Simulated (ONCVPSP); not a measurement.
# Holmium: generating and testing an ONCV potential

Aim: build the potential from the settings below, then test how well it stands in for the atom: other configurations, scattering, ghost states and the plane-wave cutoff that it needs.

The numbers are computed with ONCVPSP 4.0.1 (LDA (Perdew-Wang 92), scalar-relativistic, spin-unpolarised reference atom).

## Step 1: Starting point

Typed settings, in words:

| Item | Value |
| --- | --- |
| element | holmium (Ho, Z = 67) |
| type | optimised norm-conserving Vanderbilt (ONCV) |
| frozen core | [Xe] |
| valence charge | 13 |
| reference configuration | 4f11 6s1 (charge +1) |
| partial waves | 6s: rc 2.80 bohr, ncon 4, nbas 9, qcut 1.9 1/bohr, 2 projectors, debl 2.6 Ha; p scattering state at 0.26 Ha: rc 2.70 bohr, ncon 4, nbas 8, qcut 2.9 1/bohr, 2 projectors, debl 1.3 Ha; d scattering state at 0.35 Ha: rc 2.75 bohr, ncon 4, nbas 8, qcut 3.3 1/bohr, 2 projectors, debl 0.4 Ha; 4f: rc 1.10 bohr, ncon 4, nbas 7, qcut 16.2 1/bohr, local |
| local potential | the f channel |
| core correction | polynomial model core, fcfact 0.5 |

The outer shells as boxes (Hund's rule for the drawing; the calculation is spin-unpolarised):

```
[Xe] core
4f [↑↓][↑↓][↑↓][↑↓][↑ ][↑ ][↑ ]
6s [↑ ]
```

An earlier all-electron run gives the scale for the radii.

All-electron outer shells of the reference configuration (LDA (PZ), scalar-relativistic, ld1.x):

```json
{"shell": "4f", "level (eV)": "-9.95", "outermost node (bohr)": "–", "outermost maximum (bohr)": "0.52"}
{"shell": "6s", "level (eV)": "-9.23", "outermost node (bohr)": "1.54", "outermost maximum (bohr)": "3.14"}
{"shell": "5d", "level (eV)": "-7.04", "outermost node (bohr)": "0.75", "outermost maximum (bohr)": "2.00"}
{"shell": "6p", "level (eV)": "-5.60", "outermost node (bohr)": "1.86", "outermost maximum (bohr)": "4.09"}
```

## Step 2: The generation run

Input file Ho.dat:

```
# ATOM AND REFERENCE CONFIGURATION
# atsym  z   nc   nv     iexc    psfile
  Ho 67.00   11    2  -001012      upf
#
#   n    l    f
    1    0    2.00
    2    0    2.00
    2    1    6.00
    3    0    2.00
    3    1    6.00
    3    2   10.00
    4    0    2.00
    4    1    6.00
    4    2   10.00
    5    0    2.00
    5    1    6.00
    4    3   11.00
    6    0    1.00
#
# PSEUDOPOTENTIAL AND OPTIMIZATION
# lmax
    3
#
#   l,   rc,      ep,       ncon, nbas, qcut
    0    2.80    0.00    4    9    1.90
    1    2.70    0.26    4    8    2.90
    2    2.75    0.35    4    8    3.30
    3    1.10    0.00    4    7   16.20
#
# LOCAL POTENTIAL
# lloc, lpopt,  rc(5),   dvloc0
    3    5    1.10    0.00
#
# VANDERBILT-KLEINMAN-BYLANDER PROJECTORs
# l, nproj, debl
    0    2    2.60
    1    2    1.30
    2    2    0.40
    3    0    2.00
#
# MODEL CORE CHARGE
# icmod, fcfact, rcfact
    1    0.50    0.00
#
# LOG DERIVATIVE ANALYSIS
# epsh1, epsh2, depsh
   -2.00    5.00    0.02
#
# OUTPUT GRID
# rlmax, drl
    6.00    0.01
#
# TEST CONFIGURATIONS
# ncnf
    4
# nvcnf
#   n    l    f
    2
    4    3   11.00
    6    0    2.00
#
    2
    4    3   11.00
    6    0    0.00
#
    2
    4    3   10.00
    6    0    0.00
#
    2
    4    3   11.00
    6    0    1.50
#
```

Command:

```bash
$ oncvpsp.x < Ho.dat > Ho.out
```

The output, Ho.out (without the consistency checks and plot data):

```text
ONCVPSP  (Optimized Norm-Conservinng Vanderbilt PSeudopotential)
scalar-relativistic version 4.0.1

#   n    l    f        energy (Ha)
    1    0    2.00    -2.0380083E+03
    2    0    2.00    -3.4113057E+02
    2    1    6.00    -3.0235692E+02
    3    0    2.00    -7.6355891E+01
    3    1    6.00    -6.4508636E+01
    3    2   10.00    -4.9449195E+01
    4    0    2.00    -1.5254160E+01
    4    1    6.00    -1.1353587E+01
    4    2   10.00    -6.0851994E+00
    5    0    2.00    -2.1018573E+00
    5    1    6.00    -1.1996055E+00
    4    3   11.00    -3.6571770E-01
    6    0    1.00    -3.3890062E-01

Reference configufation results
  iterations    32
  all-electron total energy (Ha)   -1.26080304D+04

Begin loop to  construct optimized pseudo wave functions
and semi-local pseudopoentials for all angular momenta

   Wellstate for l =  0  n =  9
     eigenvalue =   2.2611
     asymptotic potential =   2.7611
     half-point radius =  5.4019

Calculating optimized projector #   1

 for l=   0

    Fraction of norm inside rc  0.252776
    Optimizing pswf for qcut=   1.90 a_B^-1,  ecut=   1.80 Ha
    Residual kinetic energy error=  2.28D-03 Ha

    Energy error per electron        Cutoff
         Ha          eV             Ha
         0.01000     0.27211        1.25
         0.00100     0.02721        2.48
         0.00010     0.00272        8.64
         0.00001     0.00027       22.40

Calculating optimized projector #   2

 for l=   0

    Fraction of norm inside rc  0.112153
    Optimizing pswf for qcut=   1.90 a_B^-1,  ecut=   1.80 Ha
    Residual kinetic energy error=  3.01D-01 Ha

    Energy error per electron        Cutoff
         Ha          eV             Ha
         0.01000     0.27211        7.09
         0.00100     0.02721       20.79
         0.00010     0.00272       34.88
         0.00001     0.00027       38.91

   Wellstate for l =  1  n =  7
     eigenvalue =   0.2600
     asymptotic potential =   0.7600
     half-point radius =  7.1109

   Wellstate for l =  1  n =  8
     eigenvalue =   1.5600
     asymptotic potential =   2.0600
     half-point radius =  5.2185

Calculating optimized projector #   1

 for l=   1

    Fraction of norm inside rc  0.128158
    Optimizing pswf for qcut=   2.89 a_B^-1,  ecut=   4.18 Ha
    Residual kinetic energy error=  3.53D-03 Ha

    Energy error per electron        Cutoff
         Ha          eV             Ha
         0.01000     0.27211        1.67
         0.00100     0.02721       16.92
         0.00010     0.00272       27.96
         0.00001     0.00027       38.11

Calculating optimized projector #   2

 for l=   1

    Fraction of norm inside rc  0.159976
    Optimizing pswf for qcut=   2.89 a_B^-1,  ecut=   4.18 Ha
    Residual kinetic energy error=  3.04D-02 Ha

    Energy error per electron        Cutoff
         Ha          eV             Ha
         0.01000     0.27211        5.12
         0.00100     0.02721       18.69
         0.00010     0.00272       36.36
         0.00001     0.00027       45.78

WARNING wellstate: localized bound state found for n= 5 l= 2
WARNING this state with energy -0.25861078
WARNING will be used for the first projector

   Wellstate for l =  2  n =  6
     eigenvalue =   0.1414
     asymptotic potential =   0.6414
     half-point radius =  6.4224

Calculating optimized projector #   1

 for l=   2

    Fraction of norm inside rc  0.571943
    Optimizing pswf for qcut=   3.30 a_B^-1,  ecut=   5.44 Ha
    Residual kinetic energy error=  4.82D-03 Ha

    Energy error per electron        Cutoff
         Ha          eV             Ha
         0.01000     0.27211        4.88
         0.00100     0.02721       12.39
         0.00010     0.00272       29.33
         0.00001     0.00027       35.23

Calculating optimized projector #   2

 for l=   2

    Fraction of norm inside rc  0.206043
    Optimizing pswf for qcut=   3.30 a_B^-1,  ecut=   5.44 Ha
    Residual kinetic energy error=  5.40D-03 Ha

    Energy error per electron        Cutoff
         Ha          eV             Ha
         0.01000     0.27211        4.92
         0.00100     0.02721        7.25
         0.00010     0.00272       18.54
         0.00001     0.00027       39.25

Calculating optimized projector #   1

 for l=   3

    Fraction of norm inside rc  0.778473
    Optimizing pswf for qcut=  16.20 a_B^-1,  ecut= 131.30 Ha
    Residual kinetic energy error=  1.05D-05 Ha

    Energy error per electron        Cutoff
         Ha          eV             Ha
         0.01000     0.27211       95.98
         0.00100     0.02721      108.94
         0.00010     0.00272      119.41
         0.00001     0.00027      135.11

Construct Vanderbilt / Kleinmman-Bylander projectors

B matrix Hermiticity error, ll=   0
   1   2    9.8111E-05

  Orthonormal projector coefficients  2.0361E+01  1.2056E+00

B matrix Hermiticity error, ll=   1
   1   2    5.3579E-05

  Orthonormal projector coefficients  2.5509E+01  2.0836E+00

B matrix Hermiticity error, ll=   2
   1   2    2.1202E-05

  Orthonormal projector coefficients  1.1475E+01 -3.7416E+00

Model core correction analysis
  based on d2Exc/dn_idn_j

d2excae - all-electron derivatives

   -1.881040D-02   -1.434124D-03
   -1.433957D-03   -7.507102D-03

d2excps - pseudofunction derivatives with no core correction

   -4.586031D-02   -2.008335D-03
   -2.007242D-03   -1.304106D-02

rms 2nd derivative error    1.381105E-02

Polynomial model core charge

d2excps - pseudofunction derivatives with core correction

   -4.352177D-02   -1.204458D-03
   -1.204286D-03   -7.959682D-03

rms 2nd derivative error    1.235882E-02

Pseudoatom total energy  -69.417624

Diagnostic tests using Vanderbilt-Kleinman-Bylander pseudopotentials
  1 or more projectors used as specified by nproj input data

   l    rcore       rmatch      e in        delta e   norm test  slope test

   0   2.8064792   2.8916900  -0.3389006  -0.0000001   1.0000161   1.0000099
   0   2.8064792   2.8916900   2.2610994   0.0000283   1.0002397   1.0002397

   1   2.7075341   2.7897407   0.2600000   0.0000047   1.0001773   1.0001773
run_diag: lschvkbbe ERROR   2   2   1  60  1.55999999E+00  1.35399999E+00
   1   2.7075341   2.7897407   1.5600000  -0.2060000   0.0117197   0.0216092

   2   2.7565628   2.8402580  -0.2586108   0.0000000   1.0000339   1.0000347
   2   2.7565628   2.8402580   0.1413892  -0.0000002   1.0000983   1.0000983

   3   1.1037655   1.1372783  -0.3657177   0.0000140   1.0000072   0.9999732

 Testing for bound ghosts
   n   l    E NL Schr. Eq   E Basis Diag.   E Cutoff

       0                      -24.266257     43.96  WARNING - GHOST(-)
       0                       -5.397414     43.96  WARNING - GHOST(-)
   1   0       -0.338901       -0.337011     43.96

       1                       -6.141722     40.94  WARNING - GHOST(-)
       1                       -0.717971     40.94  WARNING - GHOST(-)
   2   1       -0.203353       -0.188516     40.94

       2                       -3.556101     45.28  WARNING - GHOST(-)
   3   2       -0.258611       -0.257219     45.28

 Testing for highly-localized positive-energy ghosts
       l    <radius>/rc     E Basis Diag.   E Cutoff

       0        0.940665        3.414500     43.96  WARNING - GHOST(+)

Test configuration 0

   n   l     f        eae           eps        diff
   1   0  2.0000-2038.00829892
   2   0  2.0000 -341.13057042
   2   1  6.0000 -302.35691782
   3   0  2.0000  -76.35589093
   3   1  6.0000  -64.50863609
   3   2 10.0000  -49.44919471
   4   0  2.0000  -15.25415968
   4   1  6.0000  -11.35358723
   4   2 10.0000   -6.08519938
   5   0  2.0000   -2.10185733
   5   1  6.0000   -1.19960547
   4   3 11.0000   -0.36571770   -0.36570373    1.40D-05
   6   0  1.0000   -0.33890062   -0.33890072   -9.31D-08

    Total energies and differences
      AE_ref= -1.26080304D+04  AE_tst= -1.26080304D+04  dif=  0.00D+00
      PS_ref= -6.94176241D+01  PS_tst= -6.94176241D+01  dif=  2.84D-14
      PSP excitation error= -2.84D-14

Test configuration 1

   n   l     f        eae           eps        diff
   1   0  2.0000-2037.76526043
   2   0  2.0000 -340.88858056
   2   1  6.0000 -302.11479225
   3   0  2.0000  -76.11526469
   3   1  6.0000  -64.26798218
   3   2 10.0000  -49.20841192
   4   0  2.0000  -15.01294586
   4   1  6.0000  -11.11216368
   4   2 10.0000   -5.84347317
   5   0  2.0000   -1.85706143
   5   1  6.0000   -0.95563991
   4   3 11.0000   -0.12351623   -0.12409951   -5.83D-04
   6   0  2.0000   -0.14481748   -0.14454959    2.68D-04

    Total energies and differences
      AE_ref= -1.26080304D+04  AE_tst= -1.26082707D+04  dif= -2.40D-01
      PS_ref= -6.94176241D+01  PS_tst= -6.96572806D+01  dif= -2.40D-01
      PSP excitation error= -7.06D-04

Test configuration 2

   n   l     f        eae           eps        diff
   1   0  2.0000-2038.29116349
   2   0  2.0000 -341.41148202
   2   1  6.0000 -302.63803572
   3   0  2.0000  -76.63455225
   3   1  6.0000  -64.78733879
   3   2 10.0000  -49.72810476
   4   0  2.0000  -15.53372133
   4   1  6.0000  -11.63347118
   4   2 10.0000   -6.36553896
   5   0  2.0000   -2.38627640
   5   1  6.0000   -1.48183516
   4   3 11.0000   -0.64649178   -0.64809041   -1.60D-03

    Total energies and differences
      AE_ref= -1.26080304D+04  AE_tst= -1.26075887D+04  dif=  4.42D-01
      PS_ref= -6.94176241D+01  PS_tst= -6.89749224D+01  dif=  4.43D-01
      PSP excitation error= -1.02D-03

Test configuration 3

   n   l     f        eae           eps        diff
   1   0  2.0000-2038.96491288
   2   0  2.0000 -342.10500270
   2   1  6.0000 -303.32882710
   3   0  2.0000  -77.35349135
   3   1  6.0000  -65.50572698
   3   2 10.0000  -50.44413982
   4   0  2.0000  -16.24024314
   4   1  6.0000  -12.33499000
   4   2 10.0000   -7.05892608
   5   0  2.0000   -2.95547948
   5   1  6.0000   -2.01255840
   4   3 10.0000   -1.30233375   -1.39728982   -9.50D-02

    Total energies and differences
      AE_ref= -1.26080304D+04  AE_tst= -1.26066223D+04  dif=  1.41D+00
      PS_ref= -6.94176241D+01  PS_tst= -6.79661005D+01  dif=  1.45D+00
      PSP excitation error= -4.35D-02

Test configuration 4

   n   l     f        eae           eps        diff
   1   0  2.0000-2037.88094822
   2   0  2.0000 -341.00386414
   2   1  6.0000 -302.23013605
   3   0  2.0000  -76.22997018
   3   1  6.0000  -64.38270009
   3   2 10.0000  -49.32318557
   4   0  2.0000  -15.12791316
   4   1  6.0000  -11.22722377
   4   2 10.0000   -5.95866861
   5   0  2.0000   -1.97369807
   5   1  6.0000   -1.07200248
   4   3 11.0000   -0.23895753   -0.23913415   -1.77D-04
   6   0  1.5000   -0.23876906   -0.23851999    2.49D-04

    Total energies and differences
      AE_ref= -1.26080304D+04  AE_tst= -1.26081747D+04  dif= -1.44D-01
      PS_ref= -6.94176241D+01  PS_tst= -6.95617825D+01  dif= -1.44D-01
      PSP excitation error= -1.93D-04
```

Run time: 3.7 s. Hardware: 1 thread of Intel Xeon 6975P-C, shared host.

The projector energies used in the d channel were -0.259, 0.141 Ha; the program set a typed value aside.

All-electron and pseudo partial waves u(r) = r·R(r), from the program's wave files:

```tsv
r (bohr)	6s AE	6s PS
0.140	-0.0972	0.0054
0.280	0.0429	0.0120
0.420	0.1752	0.0209
0.560	0.0536	0.0325
0.700	-0.1255	0.0471
0.840	-0.2475	0.0654
0.980	-0.2891	0.0879
1.120	-0.2641	0.1153
1.260	-0.1948	0.1475
1.400	-0.1009	0.1836
1.540	0.0030	0.2228
1.680	0.1071	0.2644
1.820	0.2049	0.3082
1.960	0.2931	0.3540
2.100	0.3698	0.4012
2.240	0.4344	0.4479
2.380	0.4872	0.4916
2.520	0.5288	0.5297
2.660	0.5601	0.5602
2.800	0.5822	0.5822
2.940	0.5961	0.5961
3.080	0.6028	0.6028
3.220	0.6034	0.6034
3.360	0.5987	0.5987
3.500	0.5896	0.5896
3.640	0.5769	0.5768
```

Densities times 4π (e/bohr³); a dash where the program caps the true core:

```tsv
r (bohr)	pseudo valence	true core	model core
0.140	0.4237	–	1.262
0.420	47.82	236.8	1.254
0.700	31.86	50.41	1.214
0.980	7.038	10.74	1.117
1.260	2.296	5.089	0.9588
1.540	0.8511	2.52	0.7543
1.820	0.3599	1.141	0.5341
2.100	0.1793	0.4893	0.3333
2.380	0.1082	0.2041	0.1793
2.660	0.07595	0.08401	0.08266
2.940	0.057	0.03444	0.03444
3.220	0.04339	0.0141	0.0141
3.500	0.0328	0.005777	0.005777
```

## Step 3: The configuration tests of the same run


The tests as a table, with energies relative to 4f11 6s1.

| valence configuration | charge | ΔE all-electron (eV) | error AE − PS (meV) |
| --- | --- | --- | --- |
| 4f11 6s0 | +2 | 12.019 | -28 |
| 4f10 6s0 | +3 | 38.314 | -1184 |

## Step 4: Scattering by logarithmic derivatives

Taken from the files of the generation run. The phase is arctan(r·R′/R) of the radial function R, unwrapped, with energies in Ha. A pole is an energy at which the radial function vanishes at the test radius. The pseudo phase is shifted by a multiple of π to meet the all-electron one at the reference energy. Levels narrower than the energy grid can be missing from the poles. The last column is the largest difference on the grid between −0.5 and +0.5 Ha.

```tsv
channel	radius (bohr)	reference (Ha)	poles AE	poles PS	window around the reference with phases within 0.05 rad (Ha)	largest difference near zero (rad)
s	2.84	-0.34	1.05	1.00, 3.30	-1.8 to 2.5	0.007
p	2.74	0.26	-1.10, 2.02	-0.65, 2.03	-0.3 to 3.3	0.066
d	2.79	-0.26	0.19, 3.16	0.19, 3.46	below 1.2	0.000
f	1.12	-0.37	0.77	0.93	-1.1 to 1.4	0.014
```

Phases (rad) along the scan:

```tsv
E (Ha)	p AE	p PS	d AE	d PS
-1.98	1.260	1.308	1.325	1.326
-1.62	1.112	1.259	1.282	1.283
-1.26	-1.000	1.162	1.208	1.209
-0.90	-1.747	0.699	1.041	1.041
-0.54	-1.938	-1.791	0.320	0.321
-0.18	-2.262	-2.229	-1.213	-1.213
0.18	-3.262	-3.260	-1.567	-1.567
0.54	-4.184	-4.182	-1.751	-1.750
0.90	-4.464	-4.463	-2.030	-2.024
1.26	-4.584	-4.584	-3.151	-3.073
1.62	-4.655	-4.655	-4.251	-4.211
1.98	-4.707	-4.706	-4.496	-4.473
2.34	-4.753	-4.749	-4.597	-4.577
2.70	-4.802	-4.792	-4.657	-4.636
3.06	-4.867	-4.842	-4.701	-4.676
3.42	-4.985	-4.911	-4.740	-4.709
3.78	-5.333	-5.030	-4.782	-4.738
4.14	-6.812	-5.315	-4.836	-4.767
4.50	-7.489	-6.283	-4.930	-4.799
4.86	-7.654	-7.242	-5.185	-4.840
```

## Step 5: Plane-wave cutoff and ghosts

From the same output: the cutoffs (Ha) at which the residual kinetic energy of the hardest occupied pseudo-wave falls to 1 and 0.1 mHa per electron are 109 Ha and 119 Ha.

The program's own ghost test: GHOST(-) flagged for s at -660.3 eV, s at -146.9 eV, p at -167.1 eV, p at -19.5 eV, d at -96.8 eV; GHOST(+) flagged for s at 92.9 eV.

Cutoff (Ha) at which the first wave of each channel reaches a given error (Ha per electron):

```tsv
error	s	p	d	f
1.0e-02	1.3	1.7	4.9	96.0
3.2e-03	1.7	4.5	5.9	102.9
1.0e-03	2.5	16.9	12.4	108.9
3.2e-04	4.4	25.4	25.9	114.4
1.0e-04	8.6	28.0	29.3	119.4
3.2e-05	14.7	31.0	31.7	124.5
1.0e-05	22.4	38.1	35.2	135.1
```

## Step 6: Outcome

```
                                                quantity                                                                         value
  cutoffs for 1 and 0.1 mHa per electron, occupied waves                                                             109 Ha and 119 Ha
                                            bound ghosts  s at -660.32 eV, s at -146.87 eV, p at -167.12 eV, p at -19.54 eV and 1 more
                                          GHOST(+) flags                                                                    s at 93 eV
                            largest test error (AE − PS)                                                       -1184 meV, for 4f10 6s0
largest phase difference near zero energy, channels read                                                                     0.066 rad
 rms error of d²Exc/dn², without and with the model core                                                           13.81 and 12.36 mHa
                 projector energies reset by the program                                                           d: -0.259, 0.141 Ha
```

In words: It has a bound ghost (s, p, d), a state that the atom doesn't have, and that rules the file out. The worst unpolarised test, 4f10 6s0, is off by 1184 meV on 38.3 eV; by total energies transferability rates as poor. By its cutoff, 109 Ha for the looser tolerance, it is very hard. At the looser tolerance the 4f wave is the slowest; 6s needs 2 Ha. Near zero energy the largest phase difference among the channels read is 0.07 rad, in the p channel. The program also flags highly localised states, GHOST(+) (s). These are tests on the free atom; a crystal test is still owed.
